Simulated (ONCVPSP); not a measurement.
**Magnesium: generating and testing an ONCV potential**

Do these settings give a usable potential? It is generated, then checked for transferability, scattering, ghosts and hardness.

Program: ONCVPSP 4.0.1.1 (patched build). Reference atom: LDA (Perdew-Wang 92), scalar-relativistic, spherical and spin-unpolarised. All values are calculated.

### 1 Starting point

The settings as typed:

```json
{"element": "magnesium (Mg, Z = 12)", "type": "optimised norm-conserving Vanderbilt (ONCV)", "frozen core": "[He]", "valence charge": "10", "reference configuration": "2s2 2p6 3s2", "partial waves": "2s+3s: rc 1.30 bohr, ncon 3, nbas 7, qcut 11.4 1/bohr, 3 projectors, debl 0.6 Ha; 2p: rc 0.65 bohr, ncon 3, nbas 7, qcut 20.9 1/bohr, 2 projectors, debl 1.6 Ha; d scattering state at 0.44 Ha: rc 1.00 bohr, ncon 4, nbas 8, qcut 11.3 1/bohr, 1 projector", "local potential": "polynomial inside 0.60 bohr (lpopt 5, dvloc0 1 Ha)", "core correction": "not asked for"}
```

The outer shells as boxes (Hund's rule for the drawing; the calculation is spin-unpolarised):

```
[He] core
2s [↑↓]
2p [↑↓][↑↓][↑↓]
3s [↑↓]
```

An earlier all-electron run gives the scale for the radii.

All-electron outer shells of the reference configuration (LDA (PZ), scalar-relativistic, ld1.x):

```csv
shell,level (eV),outermost node (bohr),outermost maximum (bohr)
1s,-1253.43,–,0.09
2s,-79.28,0.18,0.55
2p,-46.72,–,0.48
3s,-4.79,0.90,2.53
3p,-1.38,0.96,3.50
```

### 2 The generation run

Input file Mg.dat:

```
# ATOM AND REFERENCE CONFIGURATION
# atsym  z   nc   nv     iexc    psfile
  Mg 12.00    1    3  -001012      upf
#
#   n    l    f
    1    0    2.00
    2    0    2.00
    2    1    6.00
    3    0    2.00
#
# PSEUDOPOTENTIAL AND OPTIMIZATION
# lmax
    2
#
#   l,   rc,      ep,       ncon, nbas, qcut
    0    1.30    0.00    3    7   11.40
    1    0.65    0.00    3    7   20.90
    2    1.00    0.44    4    8   11.30
#
# LOCAL POTENTIAL
# lloc, lpopt,  rc(5),   dvloc0
    4    5    0.60    1.00
#
# VANDERBILT-KLEINMAN-BYLANDER PROJECTORs
# l, nproj, debl
    0    3    0.60
    1    2    1.60
    2    1    0.40
#
# MODEL CORE CHARGE
# icmod, fcfact, rcfact
    0    0.00    0.00
#
# LOG DERIVATIVE ANALYSIS
# epsh1, epsh2, depsh
   -4.00    5.00    0.02
#
# OUTPUT GRID
# rlmax, drl
    6.00    0.01
#
# TEST CONFIGURATIONS
# ncnf
    4
# nvcnf
#   n    l    f
    3
    2    0    2.00
    2    1    6.00
    3    0    1.00
#
    3
    2    0    2.00
    2    1    6.00
    3    0    0.00
#
    3
    2    0    2.00
    2    1    6.00
    3    0    1.50
#
    4
    2    0    2.00
    2    1    6.00
    3    0    0.00
    3    1    2.00
#
```

Started as:

```sh
oncvpsp.x < Mg.dat > Mg.out
```

What the program wrote to Mg.out (without the consistency checks and plot data):

```text
ONCVPSP  (Optimized Norm-Conservinng Vanderbilt PSeudopotential)
scalar-relativistic version 4.0.1.1, modified

#   n    l    f        energy (Ha)
    1    0    2.00    -4.6062488E+01
    2    0    2.00    -2.9141095E+00
    2    1    6.00    -1.7171481E+00
    3    0    2.00    -1.7573143E-01

Reference configufation results
  iterations    25
  all-electron total energy (Ha)   -1.99456229D+02

Begin loop to  construct optimized pseudo wave functions
and semi-local pseudopoentials for all angular momenta

   Wellstate for l =  0  n =  4
     eigenvalue =   0.4243
     asymptotic potential =   0.9243
     half-point radius =  5.6807

Calculating optimized projector #   1

 for l=   0

    Fraction of norm inside rc  0.952408
    Optimizing pswf for qcut=  11.40 a_B^-1,  ecut=  64.95 Ha
    Residual kinetic energy error=  4.51D-09 Ha

    Energy error per electron        Cutoff
         Ha          eV             Ha
         0.01000     0.27211       15.60
         0.00100     0.02721       20.89
         0.00010     0.00272       25.47
         0.00001     0.00027       40.42

Calculating optimized projector #   2

 for l=   0

    Fraction of norm inside rc  0.035312
    Optimizing pswf for qcut=  11.40 a_B^-1,  ecut=  64.95 Ha
    Residual kinetic energy error=  1.59D-09 Ha

    Energy error per electron        Cutoff
         Ha          eV             Ha
         0.01000     0.27211        9.52
         0.00100     0.02721       14.88
         0.00010     0.00272       19.62
         0.00001     0.00027       36.05

Calculating optimized projector #   3

 for l=   0

    Fraction of norm inside rc  0.038100
    Optimizing pswf for qcut=  11.40 a_B^-1,  ecut=  64.95 Ha
    Residual kinetic energy error=  2.30D-09 Ha

    Energy error per electron        Cutoff
         Ha          eV             Ha
         0.01000     0.27211        9.88
         0.00100     0.02721       15.12
         0.00010     0.00272       19.90
         0.00001     0.00027       38.39

WARNING wellstate: negative energy specified for n= 3 l=  1
WARNING scattering state with energy  0.25000000
WARNING will be used for the first projector

   Wellstate for l =  1  n =  3
     eigenvalue =   0.2500
     asymptotic potential =   0.7500
     half-point radius =  3.4149

Calculating optimized projector #   1

 for l=   1

    Fraction of norm inside rc  0.537806
    Optimizing pswf for qcut=  20.88 a_B^-1,  ecut= 217.96 Ha
    Residual kinetic energy error=  8.90D-07 Ha

    Energy error per electron        Cutoff
         Ha          eV             Ha
         0.01000     0.27211      118.98
         0.00100     0.02721      151.14
         0.00010     0.00272      176.83
         0.00001     0.00027      196.57

Calculating optimized projector #   2

 for l=   1

    Fraction of norm inside rc  0.041457
    Optimizing pswf for qcut=  20.88 a_B^-1,  ecut= 217.96 Ha
    Residual kinetic energy error=  1.26D-07 Ha

    Energy error per electron        Cutoff
         Ha          eV             Ha
         0.01000     0.27211       83.39
         0.00100     0.02721      122.53
         0.00010     0.00272      155.01
         0.00001     0.00027      181.84

   Wellstate for l =  2  n =  3
     eigenvalue =   0.4400
     asymptotic potential =   0.9400
     half-point radius =  4.2257

Calculating optimized projector #   1

 for l=   2

    Fraction of norm inside rc  0.009748
    Optimizing pswf for qcut=  11.28 a_B^-1,  ecut=  63.67 Ha
    Residual kinetic energy error=  6.49D-07 Ha

    Energy error per electron        Cutoff
         Ha          eV             Ha
         0.01000     0.27211        6.28
         0.00100     0.02721       18.77
         0.00010     0.00272       35.41
         0.00001     0.00027       49.51

Construct Vanderbilt / Kleinmman-Bylander projectors

B matrix Hermiticity error, ll=   0
   1   2    1.5188E-04
   1   3   -1.8636E-04
   2   3    8.9769E-06

  Orthonormal projector coefficients  1.2720E+01  2.5808E+00  2.2137E-01

B matrix Hermiticity error, ll=   1
   1   2    1.5623E-04

  Orthonormal projector coefficients -1.8681E+01 -3.8744E+00

Pseudoatom total energy  -63.384017

Diagnostic tests using Vanderbilt-Kleinman-Bylander pseudopotentials
  1 or more projectors used as specified by nproj input data

   l    rcore       rmatch      e in        delta e   norm test  slope test

   0   1.3010542   1.3405571  -2.9141095   0.0000036   1.0001194   1.0001067
   0   1.3010542   1.3405571  -0.1757314   0.0000029   1.0000322   1.0000222
   0   1.3010542   1.3405571   0.4242686   0.0000349   1.0001799   1.0001799

   1   0.6500244   0.6697605  -1.7171481  -0.0000986   1.0001217   1.0001503
   1   0.6500244   0.6697605   0.2500000  -0.0000675   1.0002909   1.0002909

   2   1.0059635   1.0365068   0.4400000   0.0000522   1.0000029   1.0000029

 Testing for bound ghosts
   n   l    E NL Schr. Eq   E Basis Diag.   E Cutoff

   1   0       -2.914106       -2.914099    155.82
   2   0       -0.175728        0.000413    155.82

   2   1       -1.717247       -1.669359    524.06

 Testing for highly-localized positive-energy ghosts
       l    <radius>/rc     E Basis Diag.   E Cutoff

Test configuration 0

   n   l     f        eae           eps        diff
   1   0  2.0000  -46.06248790
   2   0  2.0000   -2.91410945   -2.91410587    3.59D-06
   2   1  6.0000   -1.71714805   -1.71724662   -9.86D-05
   3   0  2.0000   -0.17573143   -0.17572848    2.94D-06

    Total energies and differences
      AE_ref= -1.99456229D+02  AE_tst= -1.99456229D+02  dif=  0.00D+00
      PS_ref= -6.33840169D+01  PS_tst= -6.33840169D+01  dif= -3.55D-14
      PSP excitation error=  3.55D-14

Test configuration 1

   n   l     f        eae           eps        diff
   1   0  2.0000  -46.40244118
   2   0  2.0000   -3.24899108   -3.24916879   -1.78D-04
   2   1  6.0000   -2.05151212   -2.05179314   -2.81D-04
   3   0  1.0000   -0.42340313   -0.42340391   -7.78D-07

    Total energies and differences
      AE_ref= -1.99456229D+02  AE_tst= -1.99159742D+02  dif=  2.96D-01
      PS_ref= -6.33840169D+01  PS_tst= -6.30875252D+01  dif=  2.96D-01
      PSP excitation error= -4.80D-06

Test configuration 2

   n   l     f        eae           eps        diff
   1   0  2.0000  -46.81771190
   2   0  2.0000   -3.65502956   -3.65554973   -5.20D-04
   2   1  6.0000   -2.45626538   -2.45694064   -6.75D-04

    Total energies and differences
      AE_ref= -1.99456229D+02  AE_tst= -1.98606909D+02  dif=  8.49D-01
      PS_ref= -6.33840169D+01  PS_tst= -6.25346762D+01  dif=  8.49D-01
      PSP excitation error= -2.07D-05

Test configuration 3

   n   l     f        eae           eps        diff
   1   0  2.0000  -46.22178126
   2   0  2.0000   -3.07142590   -3.07149229   -6.64D-05
   2   1  6.0000   -1.87426267   -1.87443125   -1.69D-04
   3   0  1.5000   -0.29494756   -0.29494524    2.32D-06

    Total energies and differences
      AE_ref= -1.99456229D+02  AE_tst= -1.99339028D+02  dif=  1.17D-01
      PS_ref= -6.33840169D+01  PS_tst= -6.32668144D+01  dif=  1.17D-01
      PSP excitation error= -1.56D-06

Test configuration 4

   n   l     f        eae           eps        diff
   1   0  2.0000  -46.20750093
   2   0  2.0000   -3.05715536   -3.05733098   -1.76D-04
   2   1  6.0000   -1.85887579   -1.85962942   -7.54D-04
   3   1  2.0000   -0.09910022   -0.09910260   -2.38D-06

    Total energies and differences
      AE_ref= -1.99456229D+02  AE_tst= -1.99189191D+02  dif=  2.67D-01
      PS_ref= -6.33840169D+01  PS_tst= -6.31169952D+01  dif=  2.67D-01
      PSP excitation error=  1.68D-05
```

Run time: 3.9 s. Hardware: 1 thread of Neoverse-V1, shared host.

The projector energies used in the p channel were -1.717, 0.250 Ha; the program set a typed value aside.

All-electron and pseudo partial waves u(r) = r·R(r), from the program's wave files:

| r (bohr) | 2p AE | 2p PS | 2s AE | 2s PS |
| --- | --- | --- | --- | --- |
| 0.065 | 0.1548 | 0.0939 | -0.5583 | 0.2238 |
| 0.130 | 0.4327 | 0.3354 | -0.3297 | 0.4382 |
| 0.195 | 0.6964 | 0.6334 | 0.1043 | 0.6347 |
| 0.260 | 0.9006 | 0.8943 | 0.5185 | 0.8057 |
| 0.325 | 1.0380 | 1.0661 | 0.8388 | 0.9457 |
| 0.390 | 1.1163 | 1.1474 | 1.0542 | 1.0513 |
| 0.455 | 1.1473 | 1.1655 | 1.1777 | 1.1212 |
| 0.520 | 1.1430 | 1.1489 | 1.2287 | 1.1564 |
| 0.585 | 1.1135 | 1.1141 | 1.2266 | 1.1596 |
| 0.650 | 1.0671 | 1.0670 | 1.1879 | 1.1353 |
| 0.715 | 1.0101 | 1.0100 | 1.1255 | 1.0889 |
| 0.780 | 0.9470 | 0.9469 | 1.0490 | 1.0262 |
| 0.845 | 0.8811 | 0.8810 | 0.9654 | 0.9527 |
| 0.910 | 0.8148 | 0.8147 | 0.8796 | 0.8733 |
| 0.975 | 0.7498 | 0.7497 | 0.7950 | 0.7924 |
| 1.040 | 0.6871 | 0.6870 | 0.7139 | 0.7130 |
| 1.105 | 0.6274 | 0.6274 | 0.6375 | 0.6373 |
| 1.170 | 0.5713 | 0.5712 | 0.5667 | 0.5666 |
| 1.235 | 0.5189 | 0.5188 | 0.5018 | 0.5018 |
| 1.300 | 0.4702 | 0.4701 | 0.4429 | 0.4428 |
| 1.365 | 0.4253 | 0.4253 | 0.3897 | 0.3897 |
| 1.430 | 0.3841 | 0.3841 | 0.3421 | 0.3421 |
| 1.495 | 0.3465 | 0.3464 | 0.2998 | 0.2997 |
| 1.560 | 0.3121 | 0.3120 | 0.2621 | 0.2621 |
| 1.625 | 0.2809 | 0.2808 | 0.2288 | 0.2288 |
| 1.690 | 0.2525 | 0.2524 | 0.1994 | 0.1994 |

### 3 The configuration tests of the same run

Excitation and ionisation energies from 2s2 2p6 3s2, with the error of the potential.

```tsv
valence configuration	charge	ΔE all-electron (eV)	error AE − PS (meV)
2s2 2p6 3s1	+1	8.068	-0.1
2s2 2p6 3s0	+2	23.111	-0.6
2s2 2p6 3s1.5	+0.5	3.189	0.0
2s2 2p6 3s0 3p2	0	7.266	+0.5
```

### 4 Does it scatter like the atom?

Taken from the files of the generation run. The phase is arctan(r·R′/R) of the radial function R, unwrapped, with energies in Ha. A pole is an energy at which the radial function vanishes at the test radius. The pseudo phase is shifted by a multiple of π to meet the all-electron one at the reference energy. Levels narrower than the energy grid can be missing from the poles. The last column is the largest difference on the grid between −0.5 and +0.5 Ha.

| channel | radius (bohr) | reference (Ha) | poles AE | poles PS | window around the reference with phases within 0.05 rad (Ha) | largest difference near zero (rad) |
| --- | --- | --- | --- | --- | --- | --- |
| s | 1.32 | -0.18 | -2.48 | -2.48 | the whole range | 0.000 |
| p | 0.66 | -1.72 | 4.56 | 4.56 | the whole range | 0.000 |
| d | 1.02 | 0.44 | none | none | the whole range | 0.000 |

Phases (rad) along the scan:

| E (Ha) | s AE | s PS | p AE | p PS |
| --- | --- | --- | --- | --- |
| -3.98 | 0.761 | 0.761 | -0.368 | -0.368 |
| -3.50 | -0.029 | -0.029 | -0.528 | -0.528 |
| -3.02 | -1.176 | -1.176 | -0.674 | -0.674 |
| -2.54 | -1.547 | -1.547 | -0.804 | -0.804 |
| -2.06 | -1.704 | -1.704 | -0.916 | -0.916 |
| -1.58 | -1.808 | -1.808 | -1.013 | -1.013 |
| -1.10 | -1.899 | -1.899 | -1.096 | -1.096 |
| -0.62 | -1.997 | -1.997 | -1.167 | -1.167 |
| -0.14 | -2.121 | -2.121 | -1.228 | -1.228 |
| 0.34 | -2.297 | -2.297 | -1.281 | -1.281 |
| 0.82 | -2.567 | -2.567 | -1.328 | -1.328 |
| 1.30 | -2.975 | -2.975 | -1.370 | -1.370 |
| 1.78 | -3.459 | -3.458 | -1.407 | -1.407 |
| 2.26 | -3.851 | -3.850 | -1.441 | -1.441 |
| 2.74 | -4.104 | -4.104 | -1.472 | -1.472 |
| 3.22 | -4.265 | -4.265 | -1.500 | -1.500 |
| 3.70 | -4.372 | -4.372 | -1.527 | -1.527 |
| 4.18 | -4.448 | -4.448 | -1.552 | -1.552 |
| 4.66 | -4.505 | -4.505 | -1.575 | -1.575 |

### 5 Plane-wave cutoff and ghosts

From the same output: the cutoffs (Ha) at which the residual kinetic energy of the hardest occupied pseudo-wave falls to 1 and 0.1 mHa per electron are 151 Ha and 177 Ha.

The program's own ghost test: no bound ghost flagged; no localised positive-energy state flagged.

Cutoff (Ha) at which the first wave of each channel reaches a given error (Ha per electron):

| error | s | p | d |
| --- | --- | --- | --- |
| 1.0e-02 | 15.6 | 119.0 | 6.3 |
| 3.2e-03 | 18.5 | 135.9 | 11.5 |
| 1.0e-03 | 20.9 | 151.1 | 18.8 |
| 3.2e-04 | 23.0 | 164.8 | 27.2 |
| 1.0e-04 | 25.5 | 176.8 | 35.4 |
| 3.2e-05 | 27.9 | 187.5 | 42.8 |
| 1.0e-05 | 40.4 | 196.6 | 49.5 |

### 6 Results

```
                                                quantity                      value
  cutoffs for 1 and 0.1 mHa per electron, occupied waves          151 Ha and 177 Ha
                                            bound ghosts                 none found
                                          GHOST(+) flags         none at low energy
                            largest test error (AE − PS)  -0.6 meV, for 2s2 2p6 3s0
largest phase difference near zero energy, channels read                  0.000 rad
                 projector energies reset by the program        p: -1.717, 0.250 Ha
```

**Reading.** By total energies transferability is very good: the largest error is 0.6 meV on 23.1 eV, for 2s2 2p6 3s0. The potential is very hard: the looser tolerance needs 151 Ha. At the looser tolerance the 2p wave is the slowest; 2s needs 21 Ha. No bound ghost shows below the valence levels. Near zero energy the phases of the channels with partial waves agree within 0.001 rad. All of this concerns the isolated atom, not yet a solid.
